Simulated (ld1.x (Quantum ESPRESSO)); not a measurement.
# Fe: an ultrasoft potential and its near relatives

One potential is built and tested. Then a few of its settings are changed, to learn what that costs or gains.

The numbers are computed with ld1.x (Quantum ESPRESSO) 7.5 (PBE, scalar-relativistic, spin-unpolarised reference atom).

1 further run of the same task is left out (set aside as unsound or not needed).

### Step 1. Starting point

Typed settings, in words:

```json
{"element": "iron (Fe, Z = 26)", "type": "ultrasoft", "frozen core": "[Ne]", "valence charge": "16", "reference configuration": "3s2 3p6 3d6 4s0 4p0 (charge +2)", "partial waves": "3s (bound): rcut 1.48, rcutus 1.54 bohr; 4s (bound, empty): rcut 1.48, rcutus 1.54 bohr; 3p (bound): rcut 1.22, rcutus 1.32 bohr; 4p (bound, empty): rcut 1.22, rcutus 1.32 bohr; 3d (bound): rcut 1.06, rcutus 1.22 bohr; 3d channel at 0.9 Ry: rcut 1.06, rcutus 1.22 bohr", "local potential": "all-electron potential smoothed inside 1.22 bohr (lloc = -1)", "core correction": "not asked for", "augmentation charge": "PSQ, inside the norm-conserving radii"}
```

The outer shells as boxes (Hund's rule for the drawing; the calculation is spin-unpolarised):

```
[Ne] core
3s [↑↓]
3p [↑↓][↑↓][↑↓]
3d [↑↓][↑ ][↑ ][↑ ][↑ ]
4s [  ]
4p [  ][  ][  ]
```

### Step 2. Generation of the first potential

Fe.in reads:

```
 &input
   title='Fe', zed=26., rel=1, dft='PBE', iswitch=3,
   config='[Ar] 3d6 4s0 4p0',
   nld=3, rlderiv=1.70, eminld=-10.0, emaxld=5.0, deld=0.04
 /
 &inputp
   pseudotype=3, tm=.true., lloc=-1, rcloc=1.22,
   nlcc=.false.,
   which_augfun='PSQ', rmatch_augfun_nc=.true.,
   file_pseudopw='Fe.UPF', file_wfcaegen='ae.wfc', file_wfcncgen='nc.wfc', file_beta='beta', file_chi='chi', file_wfcusgen='us.wfc'
 /
6
3S  1  0   2.00   0.00  1.48  1.54  0.0
4S  2  0   0.00   0.00  1.48  1.54  0.0
3P  2  1   6.00   0.00  1.22  1.32  0.0
4P  3  1   0.00   0.00  1.22  1.32  0.0
3D  3  2   6.00   0.00  1.06  1.22  0.0
3D  3  2   0.00   0.90  1.06  1.22  0.0
 &test
   configts(1)='3s2 3p6 3d6 4s0 4p0'
 /
```

On the command line:

```sh
$ ld1.x < Fe.in > Fe.out
```

Output in Fe.out (without the banner and most projector matrices):

```text
     Program LD1 v.7.5
     --------------------------- All-electron run ----------------------------

     Fe
     scalar relativistic calculation

     atomic number is 26.00
     dft =PBE   lsd =0 sic =0 latt =0  beta=0.20 tr2=1.0E-14
     Exchange-correlation= PBE
                           (   1   4   3   4   0   0   0)
     mesh =1191 r(mesh) = 101.18024 a.u. xmin = -7.00 dx = 0.01250
     1 Ry =  13.60569312 eV, c = 137.03599908

     n l     nl                  e(Ry)          e(Ha)          e(eV)
     1 0     1S 1( 2.00)      -515.7838      -257.8919     -7017.5962
     2 0     2S 1( 2.00)       -61.5863       -30.7932      -837.9244
     2 1     2P 1( 6.00)       -52.6758       -26.3379      -716.6913
     3 0     3S 1( 2.00)        -8.2665        -4.1333      -112.4716
     3 1     3P 1( 6.00)        -5.7707        -2.8853       -78.5140
     3 2     3D 1( 6.00)        -1.8902        -0.9451       -25.7173
     4 0     4S 1( 0.00)        -1.4846        -0.7423       -20.1993
     4 1     4P 1( 0.00)        -1.0509        -0.5254       -14.2979

     final scf error:  1.2E-15 reached in  23 iterations

     Etot =   -2543.069838 Ry,   -1271.534919 Ha,  -34600.227810 eV

     Ekin =    2573.545546 Ry,    1286.772773 Ha,   35014.870940 eV
     Encl =   -6048.887381 Ry,   -3024.443691 Ha,  -82299.305445 eV
     Eh   =    1042.597227 Ry,     521.298614 Ha,   14185.257922 eV
     Exc  =    -110.325230 Ry,     -55.162615 Ha,   -1501.051227 eV

     normalization and overlap integrals

     s(1S/1S) =  1.000000  <r> =   0.0585  <r2> =    0.0046  r(max) =   0.0385
     s(2S/2S) =  1.000000  <r> =   0.2669  <r2> =    0.0841  r(max) =   0.2213
     s(2P/2P) =  1.000000  <r> =   0.2355  <r2> =    0.0682  r(max) =   0.1790
     s(3S/3S) =  1.000000  <r> =   0.8113  <r2> =    0.7598  r(max) =   0.6990
     s(3P/3P) =  1.000000  <r> =   0.8579  <r2> =    0.8678  r(max) =   0.7167
     s(3D/3D) =  1.000000  <r> =   1.0809  <r2> =    1.5172  r(max) =   0.7078
     s(4S/4S) =  1.000000  <r> =   2.5039  <r2> =    7.1067  r(max) =   2.1802
     s(4P/4P) =  1.000000  <r> =   2.9875  <r2> =   10.1516  r(max) =   2.5971

     ------------------------ End of All-electron run ------------------------

     --------------------- Generating US pseudopotential ---------------------

      Generating local potential from pseudized AE potential:
      Matching radius rcloc =   1.2200

      Local pseudo, rcloc= 1.212 Estimated cut-off energy=    16.23 Ry
      Wfc-us  3S rcutus= 1.556  Estimated cut-off energy=    23.15 Ry
      Wfc-us  4S rcutus= 1.556  Estimated cut-off energy=    48.05 Ry
      Wfc-us  3P rcutus= 1.306  Estimated cut-off energy=    48.79 Ry
      Wfc-us  4P rcutus= 1.306  Estimated cut-off energy=    89.65 Ry
      Wfc-us  3D rcutus= 1.212  Estimated cut-off energy=    78.09 Ry
      Wfc-us  3D rcutus= 1.212  Estimated cut-off energy=   110.51 Ry

     Q pseudized with Bessel functions
     Expected ecutrho=     413.8541 due to l1=  2   l2=  2

     ------------------- End of pseudopotential generation -------------------

     [... the all-electron block is printed once more ...]


     Computing logarithmic derivative in   1.70860
     Computing logarithmic derivative in   1.70860
     Computing the partial wave expansion
     R is outside the sphere for l=    0 j= 0.00
     R is outside the sphere for l=    0 j= 0.00
     R is outside the sphere for l=    1 j= 0.00
     R is outside the sphere for l=    1 j= 0.00
     R is outside the sphere for l=    2 j= 0.00
     R is outside the sphere for l=    2 j= 0.00

     ---------------------- Testing the pseudopotential ----------------------

     Fe
     scalar relativistic calculation

     atomic number is 26.00   valence charge is 16.00
     dft =PBE   lsd =0 sic =0 latt =0  beta=0.20 tr2=1.0E-14
     mesh =1191 r(mesh) = 101.18024 xmin = -7.00 dx = 0.01250

     n l     nl             e AE (Ry)        e PS (Ry)    De AE-PS (Ry)
     1 0     3S   1( 2.00)       -8.26651       -8.26651       -0.00000
     2 1     3P   1( 6.00)       -5.77068       -5.77068        0.00000
     3 2     3D   1( 6.00)       -1.89018       -1.89019        0.00001
     2 0     4S   1( 0.00)       -1.48462       -1.48462       -0.00000
     3 1     4P   1( 0.00)       -1.05088       -1.05087       -0.00001

     eps = 6.1E-15  iter =  4

     Etot =   -2543.069838 Ry,   -1271.534919 Ha,  -34600.227810 eV
     Etotps =  -251.876558 Ry,    -125.938279 Ha,   -3426.955148 eV

     Ekin =      81.016028 Ry,      40.508014 Ha,    1102.279213 eV
     Encl =    -531.665052 Ry,    -265.832526 Ha,   -7233.671536 eV
     Ehrt =     197.135764 Ry,      98.567882 Ha,    2682.168702 eV
     Ecxc =     -25.484308 Ry,     -12.742154 Ha,    -346.731670 eV
     Epseu=      27.121010 Ry,      13.560505 Ha,     369.000144 eV

     ---------------------- End of pseudopotential test ----------------------
```

Run time: 1.8 s. Hardware: 1 thread, shared host. This counts the later configuration tests of the new file too.

All-electron and pseudo partial waves u(r) = r·R(r), from the program's wave files:

```csv
r (bohr),4p AE,4p PS
0.077,0.1213,-0.0203
0.154,0.1656,-0.0771
0.231,0.0912,-0.1597
0.308,-0.0285,-0.2524
0.385,-0.1417,-0.3384
0.462,-0.2249,-0.4026
0.539,-0.2722,-0.4349
0.616,-0.2860,-0.4315
0.693,-0.2724,-0.3948
0.770,-0.2382,-0.3322
0.847,-0.1896,-0.2537
0.924,-0.1317,-0.1691
1.001,-0.0685,-0.0861
1.078,-0.0030,-0.0090
1.155,0.0627,0.0616
1.232,0.1269,0.1268
1.309,0.1885,0.1885
1.386,0.2468,0.2468
1.463,0.3013,0.3013
1.540,0.3516,0.3516
1.617,0.3977,0.3977
1.694,0.4393,0.4393
1.771,0.4766,0.4766
1.848,0.5096,0.5096
1.925,0.5385,0.5385
2.002,0.5634,0.5634
```

### Step 3. Transferability test

Fe.test.in reads:

```
 &input
   title='Fe', zed=26., rel=1, dft='PBE', iswitch=2,
   config='[Ar] 3d6 4s0 4p0'
 /
 &test
   file_pseudo='Fe.UPF', nconf=8,
   configts(1)='3s2 3p6 3d6 4s0 4p0',
   configts(2)='3s2 3p6 3d6 4s2 4p0',
   configts(3)='3s2 3p6 3d6 4s1 4p0',
   configts(4)='3s2 3p6 3d5 4s0 4p0',
   configts(5)='3s2 3p6 3d5 4s2 4p1',
   configts(6)='3s2 3p6 3d6 4s0 4p2',
   configts(7)='3s2 3p6 3d6 4s1.5 4p0',
   configts(8)='3s1 3p6 3d6 4s2 4p0'
 /
```

On the command line:

```sh
$ ld1.x < Fe.test.in > Fe.test.out
```

Fe.test.out, the pseudopotential blocks:

```text
     ---------------------- Testing the pseudopotential ----------------------

     Fe
     scalar relativistic calculation

     atomic number is 26.00   valence charge is 16.00
     dft =PBE   lsd =0 sic =0 latt =0  beta=0.20 tr2=1.0E-14
     mesh =1191 r(mesh) = 101.18024 xmin = -7.00 dx = 0.01250

     n l     nl             e AE (Ry)        e PS (Ry)    De AE-PS (Ry)
     1 0     3S   1( 2.00)       -8.26651       -8.26651       -0.00000
     2 1     3P   1( 6.00)       -5.77068       -5.77068        0.00000
     3 2     3D   1( 6.00)       -1.89018       -1.89019        0.00001
     2 0     4S   1( 0.00)       -1.48462       -1.48462       -0.00000
     3 1     4P   1( 0.00)       -1.05088       -1.05087       -0.00001

     eps = 6.1E-15  iter =  4

     Etot =   -2543.069838 Ry,   -1271.534919 Ha,  -34600.227810 eV
     Etotps =  -251.876558 Ry,    -125.938279 Ha,   -3426.955148 eV

     Ekin =      81.016028 Ry,      40.508014 Ha,    1102.279213 eV
     Encl =    -531.665052 Ry,    -265.832526 Ha,   -7233.671536 eV
     Ehrt =     197.135764 Ry,      98.567882 Ha,    2682.168702 eV
     Ecxc =     -25.484308 Ry,     -12.742154 Ha,    -346.731670 eV
     Epseu=      27.121010 Ry,      13.560505 Ha,     369.000144 eV

     ---------------------- End of pseudopotential test ----------------------

     ---------------------- Testing the pseudopotential ----------------------

     Fe
     [...]
     n l     nl             e AE (Ry)        e PS (Ry)    De AE-PS (Ry)
     1 0     3S   1( 2.00)       -6.91016       -6.90238       -0.00778  !
     2 1     3P   1( 6.00)       -4.41305       -4.40923       -0.00382
     3 2     3D   1( 6.00)       -0.55159       -0.54483       -0.00676  !
     2 0     4S   1( 2.00)       -0.38894       -0.38932        0.00038
     3 1     4P   1( 0.00)       -0.09741       -0.09859        0.00118

     eps = 3.5E-16  iter = 13

     Etot =   -2544.902313 Ry,   -1272.451157 Ha,  -34625.159902 eV
     Etotps =  -253.708956 Ry,    -126.854478 Ha,   -3451.886193 eV
     dEtot_ae =      -1.832475 Ry
     dEtot_ps =      -1.832398 Ry,   Delta E=      -0.000077 Ry

     [...]
     ---------------------- End of pseudopotential test ----------------------

     ---------------------- Testing the pseudopotential ----------------------

     Fe
     [...]
     n l     nl             e AE (Ry)        e PS (Ry)    De AE-PS (Ry)
     1 0     3S   1( 2.00)       -7.53679       -7.53078       -0.00601  !
     2 1     3P   1( 6.00)       -5.04068       -5.03741       -0.00327
     3 2     3D   1( 6.00)       -1.17273       -1.16743       -0.00530  !
     2 0     4S   1( 1.00)       -0.90612       -0.90588       -0.00024
     3 1     4P   1( 0.00)       -0.53939       -0.54059        0.00120

     eps = 6.9E-15  iter = 11

     Etot =   -2544.260749 Ry,   -1272.130374 Ha,  -34616.430970 eV
     Etotps =  -253.067260 Ry,    -126.533630 Ha,   -3443.155483 eV
     dEtot_ae =      -1.190910 Ry
     dEtot_ps =      -1.190703 Ry,   Delta E=      -0.000208 Ry

     [...]
     ---------------------- End of pseudopotential test ----------------------

     ---------------------- Testing the pseudopotential ----------------------

     Fe
     [...]
     n l     nl             e AE (Ry)        e PS (Ry)    De AE-PS (Ry)
     1 0     3S   1( 2.00)       -9.64074       -9.64709        0.00635  !
     2 1     3P   1( 6.00)       -7.12652       -7.12623       -0.00028
     3 2     3D   1( 5.00)       -3.17627       -3.18040        0.00413
     2 0     4S   1( 0.00)       -2.30054       -2.31824        0.01770  !
     3 1     4P   1( 0.00)       -1.77381       -1.77087       -0.00294

     eps = 8.6E-15  iter = 14

     Etot =   -2540.554477 Ry,   -1270.277238 Ha,  -34566.004573 eV
     Etotps =  -249.358892 Ry,    -124.679446 Ha,   -3392.700562 eV
     dEtot_ae =       2.515362 Ry
     dEtot_ps =       2.517666 Ry,   Delta E=      -0.002304 Ry

     [...]
     ---------------------- End of pseudopotential test ----------------------

     ---------------------- Testing the pseudopotential ----------------------

     Fe
     [...]
     n l     nl             e AE (Ry)        e PS (Ry)    De AE-PS (Ry)
     1 0     3S   1( 2.00)       -7.47000       -7.44871       -0.02129  !
     2 1     3P   1( 6.00)       -4.95814       -4.93734       -0.02080  !
     3 2     3D   1( 5.00)       -1.03667       -1.01637       -0.02029  !
     2 0     4S   1( 2.00)       -0.55032       -0.55372        0.00340
     3 1     4P   1( 1.00)       -0.19301       -0.19218       -0.00083

     eps = 8.5E-15  iter = 22

     Etot =   -2544.259401 Ry,   -1272.129701 Ha,  -34616.412636 eV
     Etotps =  -253.079154 Ry,    -126.539577 Ha,   -3443.317308 eV
     dEtot_ae =      -1.189563 Ry
     dEtot_ps =      -1.202597 Ry,   Delta E=       0.013034 Ry

     [...]
     ---------------------- End of pseudopotential test ----------------------

     ---------------------- Testing the pseudopotential ----------------------

     Fe
     [...]
     n l     nl             e AE (Ry)        e PS (Ry)    De AE-PS (Ry)
     1 0     3S   1( 2.00)       -7.14954       -7.15110        0.00155
     2 1     3P   1( 6.00)       -4.65294       -4.65339        0.00045
     3 2     3D   1( 6.00)       -0.78198       -0.78325        0.00127
     2 0     4S   1( 0.00)       -0.53031       -0.53176        0.00145
     3 1     4P   1( 2.00)       -0.20297       -0.20296       -0.00001

     eps = 3.5E-16  iter = 15

     Etot =   -2544.280874 Ry,   -1272.140437 Ha,  -34616.704793 eV
     Etotps =  -253.087602 Ry,    -126.543801 Ha,   -3443.432239 eV
     dEtot_ae =      -1.211036 Ry
     dEtot_ps =      -1.211044 Ry,   Delta E=       0.000008 Ry

     [...]
     ---------------------- End of pseudopotential test ----------------------

     ---------------------- Testing the pseudopotential ----------------------

     Fe
     [...]
     n l     nl             e AE (Ry)        e PS (Ry)    De AE-PS (Ry)
     1 0     3S   1( 2.00)       -7.20920       -7.20200       -0.00720  !
     2 1     3P   1( 6.00)       -4.71262       -4.70893       -0.00369
     3 2     3D   1( 6.00)       -0.84863       -0.84234       -0.00629  !
     2 0     4S   1( 1.50)       -0.63870       -0.63878        0.00008
     3 1     4P   1( 0.00)       -0.30701       -0.30838        0.00136

     eps = 1.7E-15  iter = 14

     Etot =   -2544.646255 Ry,   -1272.323128 Ha,  -34621.676053 eV
     Etotps =  -253.452754 Ry,    -126.726377 Ha,   -3448.400393 eV
     dEtot_ae =      -1.576417 Ry
     dEtot_ps =      -1.576196 Ry,   Delta E=      -0.000220 Ry

     [...]
     ---------------------- End of pseudopotential test ----------------------

     ---------------------- Testing the pseudopotential ----------------------

     Fe
     [...]
     n l     nl             e AE (Ry)        e PS (Ry)    De AE-PS (Ry)
     1 0     3S   1( 1.00)       -8.11402       -8.09237       -0.02166  !
     2 1     3P   1( 6.00)       -5.59998       -5.57738       -0.02259  !
     3 2     3D   1( 6.00)       -1.65945       -1.63703       -0.02243  !
     2 0     4S   1( 2.00)       -1.04137       -1.04514        0.00376
     3 1     4P   1( 0.00)       -0.62810       -0.62747       -0.00063

     eps = 2.7E-15  iter = 18

     Etot =   -2537.414403 Ry,   -1268.707202 Ha,  -34523.281693 eV
     Etotps =  -246.233611 Ry,    -123.116805 Ha,   -3350.178946 eV
     dEtot_ae =       5.655435 Ry
     dEtot_ps =       5.642947 Ry,   Delta E=       0.012488 Ry

     [...]
     ---------------------- End of pseudopotential test ----------------------
```

Energies count from the reference configuration 3s2 3p6 3d6 4s0 4p0; the error is all-electron less pseudo.

| valence configuration | charge | ΔE all-electron (eV) | error AE − PS (meV) |
| --- | --- | --- | --- |
| 3s2 3p6 3d6 4s2 4p0 | 0 | -24.932 | -1.0 |
| 3s2 3p6 3d6 4s1 4p0 | +1 | -16.203 | -2.8 |
| 3s2 3p6 3d5 4s0 4p0 | +3 | 34.223 | -31 |
| 3s2 3p6 3d5 4s2 4p1 | 0 | -16.185 | +177 |
| 3s2 3p6 3d6 4s0 4p2 | 0 | -16.477 | +0.1 |
| 3s2 3p6 3d6 4s1.5 4p0 | +0.5 | -21.448 | -3.0 |
| 3s1 3p6 3d6 4s2 4p0 | +1 | 76.946 | +170 |

### Step 4. Scattering by logarithmic derivatives

Taken from the files of the generation run. The phase is arctan(r·u′/u) with u = r·R, unwrapped, with energies in Ry. A pole is an energy at which the radial function vanishes at the test radius. The pseudo phase is shifted by a multiple of π to meet the all-electron one at the reference energy. Levels narrower than the energy grid can be missing from the poles. The last column is the largest difference on the grid between −1 and +1 Ry.

| channel | radius (bohr) | reference (Ry) | poles AE | poles PS | window around the reference with phases within 0.05 rad (Ry) | largest difference near zero (rad) |
| --- | --- | --- | --- | --- | --- | --- |
| s | 1.71 | -1.48 | -8.01 | -8.01 | the whole range | 0.008 |
| p | 1.71 | -1.05 | -5.38 | -5.38 | below 1.4 | 0.016 |
| d | 1.71 | -1.89 | -1.11 | -1.11 | the whole range | 0.000 |

Phases (rad) along the scan:

```csv
E (Ry),p AE,p PS,s AE,s PS
-10.00,1.342,1.341,1.296,1.296
-9.52,1.331,1.330,1.256,1.256
-9.04,1.317,1.317,1.160,1.160
-8.56,1.301,1.300,0.394,0.396
-8.08,1.278,1.277,-1.532,-1.532
-7.60,1.244,1.243,-1.686,-1.686
-7.12,1.187,1.185,-1.740,-1.740
-6.64,1.049,1.047,-1.772,-1.772
-6.16,0.289,0.285,-1.798,-1.798
-5.68,-1.382,-1.382,-1.821,-1.821
-5.20,-1.627,-1.627,-1.844,-1.844
-4.72,-1.712,-1.712,-1.869,-1.869
-4.24,-1.761,-1.761,-1.897,-1.897
-3.76,-1.798,-1.799,-1.929,-1.929
-3.28,-1.832,-1.833,-1.969,-1.968
-2.80,-1.866,-1.866,-2.018,-2.018
-2.32,-1.903,-1.903,-2.083,-2.083
-1.84,-1.946,-1.946,-2.170,-2.170
-1.36,-1.998,-1.999,-2.295,-2.295
-0.88,-2.066,-2.066,-2.482,-2.482
-0.40,-2.158,-2.159,-2.766,-2.765
0.08,-2.290,-2.293,-3.160,-3.156
0.56,-2.489,-2.498,-3.582,-3.574
1.04,-2.793,-2.819,-3.912,-3.904
1.52,-3.208,-3.264,-4.134,-4.126
2.00,-3.633,-3.708,-4.281,-4.272
2.48,-3.952,-4.028,-4.381,-4.373
2.96,-4.162,-4.234,-4.454,-4.446
3.44,-4.300,-4.369,-4.508,-4.500
3.92,-4.394,-4.463,-4.551,-4.543
4.40,-4.463,-4.534,-4.585,-4.577
4.88,-4.515,-4.591,-4.614,-4.605
```

### Step 5. Plane-wave convergence, by spherical Bessel functions

This step uses the generator's waves and projectors in a separate script. Basis: spherical Bessel functions vanishing at 20 bohr, q² up to the cutoff; potential fixed at the reference.

All-electron valence levels (Ry): 3s -8.2665, 4s -1.4846, 3p -5.7707, 4p -1.0509, 3d -1.8902. The lowest levels of each channel (Ry) by cutoff; the last column sums, over occupied levels, occupation times the distance from the level at 400 Ry. A positive value at high cutoff is not a bound level.

```csv
cutoff (Ry),s #1,s #2,p #1,p #2,d #1,f #1,Σ f·Δε (mRy)
8,-7.9426,-1.2761,-3.8099,-0.8064,-0.7274,-0.2744,19390.0
12,-8.1799,-1.3412,-4.7629,-0.8948,-0.8114,-0.2745,12692.7
21,-8.2629,-1.4137,-5.5503,-0.9753,-1.1048,-0.2746,6042.2
30,-8.2660,-1.4592,-5.7272,-1.0046,-1.4313,-0.2747,3015.6
45,-8.2664,-1.4840,-5.7687,-1.0298,-1.7977,-0.2747,567.4
55,-8.2665,-1.4842,-5.7698,-1.0411,-1.8712,-0.2747,119.8
80,-8.2665,-1.4846,-5.7705,-1.0506,-1.8893,-0.2747,7.0
100,-8.2665,-1.4846,-5.7706,-1.0507,-1.8896,-0.2747,4.3
140,-8.2665,-1.4846,-5.7707,-1.0509,-1.8901,-0.2747,0.7
180,-8.2665,-1.4846,-5.7707,-1.0509,-1.8902,-0.2747,0.2
400,-8.2665,-1.4846,-5.7707,-1.0509,-1.8902,-0.2747,0.0
```

The sum stays within 10 mRy from 80 Ry and within 1 mRy from 140 Ry. The sum leaves out empty levels, which can need more. Ghost test: no level below the all-electron spectrum of its channel (s, p, d, f tested).

(Continued in part 2 of 2.)
